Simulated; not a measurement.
# K4Ru: what a guessed cell relaxes into, part 2 of 2

Aim: relax a trial structure of K4Ru and see where it ends.

DFT PBE, scalar-relativistic, plane waves, PAW.

### Step 4. Final relaxation

The end of the coarse run is made exact in the group found at a tolerance of 0.06 Å and reduced to its primitive cell.

File input.yaml:

```yaml
crystal:
  lattice:
    - [6.2624729552, 0.0, 0.0]
    - [0.0, 6.2624729552, 0.0]
    - [0.0, 0.0, 6.2624729552]
  atoms:
    - { symbol: K, position: [0.5, 0.0, 0.0] }
    - { symbol: K, position: [0.0, 0.5, 0.0] }
    - { symbol: K, position: [0.0, 0.0, 0.5] }
    - { symbol: K, position: [0.5, 0.5, 0.5] }
    - { symbol: Ru, position: [0.0, 0.0, 0.0] }
basis:
  ecutwfc: 420
kpoints:
  mp_grid: { grid: [6, 6, 6] }
hamiltonian:
  xc: pbe
scf:
  occupations: { method: gaussian, width: 0.1 }
output:
  forces: true
  stress: true
  eigenvalues: true
relax:
  adjacent_minimum: "off"
  f_tol: 0.01
  max_steps: 80
  cell: { stress_tol: 0.05 }
```

Launch:

```sh
$ dft run input.yaml --threads 1 --pin off --max-ram 2048MiB --backend cpu --events-out ev --progress --plain --runs-dir out
```

Output, cut to the lines that bear on the results:

```text
Warning: RAYON_NUM_THREADS=1 ignored (pool sized by the plan → 1); use --threads N
[...]
Pseudopotentials: kind: paw
Pseudopotential: K, paw, valence charge 9, recommended cutoff 420 eV (normal), K.paw
Pseudopotential: Ru, paw, valence charge 16, recommended cutoff 420 eV (normal), Ru.paw
Functional definition: PBE
[...]
Crystal: 5 atoms, lattice volume = 245.605 Å³
Basis set: ecut = 420 eV, 4801 PW (Γ), exchange–correlation on 90×90×90 points (8 copies of the dense FFT grid, shifted against one another)
Bands: 32, of which v1, the nominal top of the filled ones, is band 26 counted from 1 (25 counted from 0)
Symmetry: 48 space group operations
Space group: Pm-3m (ITA 221), of the structure as read, at distance tolerance 6.3e-5 Å
k-points: 20 of 216
[...]
SCF iter   1: F=—  HF=-12025.249274 eV  |F-HF|=—  |Δ(HF+E_count)|=         —  Δρ=7.75e-3  dr2=5.07e-2  ethr=1.77e-3  ⟨swp⟩=6.5  Hψ=2655  notcnv=0
[...]
        0.008076       0.000000       0.000000
        0.000000       0.008076       0.000000
        0.000000       0.000000       0.008076
  P = ⅓ Tr σ = 0.0081 GPa (0.081 kbar)
--- Band table (eV; the first three rows and the last of 20) ---
[...]
--- Relaxed structure (3 steps of the walk, 3 accepted, 1 SCFs on fresh bases) ---
  F+E_penalty+E_count = -12025.25332378 eV   max|allowed force component| = 7.862e-30 eV/Å   (the final SCF, on the basis selected at the relaxed cell)
  cell:  # Å, volume = 254.6550 Å³
    - [6.338464548389986, -3.5308715647099327e-34, 3.851859888774472e-34]
    - [-1.3802497934775189e-33, 6.338464548389986, 0.0]
    - [-6.419766481290786e-34, 0.0, 6.338464548389986]
  atoms:
    - { symbol: K, position: [0.5, 3.8441881471975314e-36, -3.331629727114311e-36] }
    - { symbol: K, position: [6.150701034936492e-36, 0.5, 5.125584195904737e-37] }
    - { symbol: K, position: [-2.5627920875102026e-37, -6.40698024453735e-36, 0.5] }
    - { symbol: K, position: [0.5, 0.5, 0.5] }
    - { symbol: Ru, position: [2.152745362220318e-35, -1.4095356538916558e-35, 1.793954468939592e-36] }
```

Run time: 62 s. Hardware: 1 thread of Arm Neoverse N1, shared host; peak memory 0.48 GiB.

Step by step:

```csv
step,energy from step 1 (eV/cell),largest force component (eV/Å),pressure (GPa),volume (Å³)
1,0.0000,0.0000,0.25,245.61
2,-0.0024,0.0000,0.20,247.36
3,-0.0069,0.0000,0.01,254.66
4,-0.0071,0.0000,0.01,254.66
```

Step 1 is the start. Step 4 repeats the geometry before it on a plane-wave basis chosen anew for that cell, so its energy need not be comparable with the rows above.

|  | before | after | change |
| --- | --- | --- | --- |
| a (Å) | 6.262 | 6.338 | +1.2 % |
| b (Å) | 6.262 | 6.338 | +1.2 % |
| c (Å) | 6.262 | 6.338 | +1.2 % |
| volume (Å³/atom) | 49.12 | 50.93 | +3.7 % |
| shortest distance (Å) | 3.131 | 3.169 | +1.2 % |
| space group (0.01 Å) | Pm-3m | Pm-3m | same |

The run keeps the 48 symmetry operations of the start, so it could not have lowered the symmetry.

### Step 5. Changing settings: mp_grid.shift [0.5, 0.5, 0.5], eigensolver.kind davidson

input.yaml: that of step 4 with these lines changed.

```diff
@@ -14,3 +14,3 @@
 kpoints:
-  mp_grid: { grid: [6, 6, 6] }
+  mp_grid: { grid: [6, 6, 6], shift: [0.5, 0.5, 0.5] }
 hamiltonian:
@@ -19,6 +19,7 @@
   occupations: { method: gaussian, width: 0.1 }
+  eigensolver: { kind: davidson }
 output:
   forces: true
+  eigenvalues: true
   stress: true
-  eigenvalues: true
 relax:
```

Launch:

```sh
$ dft run input.yaml --threads 1 --pin off --max-ram 2048MiB --backend cpu --events-out ev --progress --plain --runs-dir out
```

Output, cut to the lines that bear on the results:

```text
Warning: RAYON_NUM_THREADS=1 ignored (pool sized by the plan → 1); use --threads N
[...]
Pseudopotentials: kind: paw
Pseudopotential: K, paw, valence charge 9, recommended cutoff 420 eV (normal), K.paw
Pseudopotential: Ru, paw, valence charge 16, recommended cutoff 420 eV (normal), Ru.paw
Functional definition: PBE
[...]
Crystal: 5 atoms, lattice volume = 245.605 Å³
Basis set: ecut = 420 eV, 4801 PW (Γ), exchange–correlation on 90×90×90 points (8 copies of the dense FFT grid, shifted against one another)
Bands: 32, of which v1, the nominal top of the filled ones, is band 26 counted from 1 (25 counted from 0)
Symmetry: 48 space group operations
Space group: Pm-3m (ITA 221), of the structure as read, at distance tolerance 6.3e-5 Å
k-points: 10 of 216
[...]
SCF iter   1: F=—  HF=-12025.249277 eV  |F-HF|=—  |Δ(HF+E_count)|=         —  Δρ=7.40e-3  dr2=4.55e-2  ethr=1.77e-3  ⟨swp⟩=15.1  Hψ=1534  notcnv=0
[...]
  P = ⅓ Tr σ = 0.0075 GPa (0.075 kbar)
--- Band table (eV; the first three rows and the last of 10) ---
[...]
--- Relaxed structure (3 steps of the walk, 3 accepted, 1 SCFs on fresh bases) ---
  F+E_penalty+E_count = -12025.25467351 eV   max|allowed force component| = 4.362e-29 eV/Å   (the final SCF, on the basis selected at the relaxed cell)
  cell:  # Å, volume = 254.0878 Å³
    - [6.333755015940033, 1.7654357823549663e-34, -6.419766481290786e-35]
    - [1.1234591342258877e-34, 6.333755015940033, -4.81482486096809e-35]
    - [-1.0913603018194335e-33, -4.81482486096809e-35, 6.333755015940033]
  atoms:
    - { symbol: K, position: [0.49999999999999994, 8.713493133258076e-36, 5.125584194114643e-37] }
    - { symbol: K, position: [3.6135368586893953e-35, 0.49999999999999994, -4.6130257763440945e-36] }
    - { symbol: K, position: [3.6135368586931243e-35, -2.8190713081988558e-36, 0.49999999999999994] }
    - { symbol: K, position: [0.49999999999999994, 0.49999999999999994, 0.49999999999999994] }
    - { symbol: Ru, position: [1.4351635751240768e-35, -9.226051552184727e-36, 5.125584195606384e-37] }
```

Wall time 41 s (1 thread of Arm Neoverse N1, shared host); peak memory 0.44 GiB.

| run | ending | energy change | pressure (GPa) | gap (eV) | force (eV/Å) | cycles | time |
| --- | --- | --- | --- | --- | --- | --- | --- |
| step 4 | converged | 0 | 0.0 | 0.00 | 0.00 | - | 62 s |
| variant | converged | -0.3 meV/atom | 0.0 | 0.00 | 0.00 | - | 41 s |

Changing the k-point mesh and solver moves the energy by -0.3 meV/atom, and the final volume goes from 254.65 to 254.09 Å³. Sampling errors of the energy have no fixed sign. Cost: 41 s against 62 s.

### Step 6. Outcome

This closing draws on all 2 parts. Changes of volume or cell count from the first structure of part 1.

| quantity | value |
| --- | --- |
| symmetry at the end (tolerance 0.05 Å) | space group Pm-3m (No. 221) |
| conventional cell | a = 6.338 Å, b = 6.338 Å, c = 6.338 Å, α = 90.00°, β = 90.00°, γ = 90.00° |
| volume | 50.93 Å³/atom |
| energy over the elements | +0.92 eV/atom |
| gap on the mesh | none (metal) |

In words: The space group Pm-3m (No. 221) is kept, and the volume per atom grows by 39.7 % from the first guess. With a positive formation energy it can't be a ground state. No finished test with a distortion of lower symmetry is shown, so the end may be a saddle point.
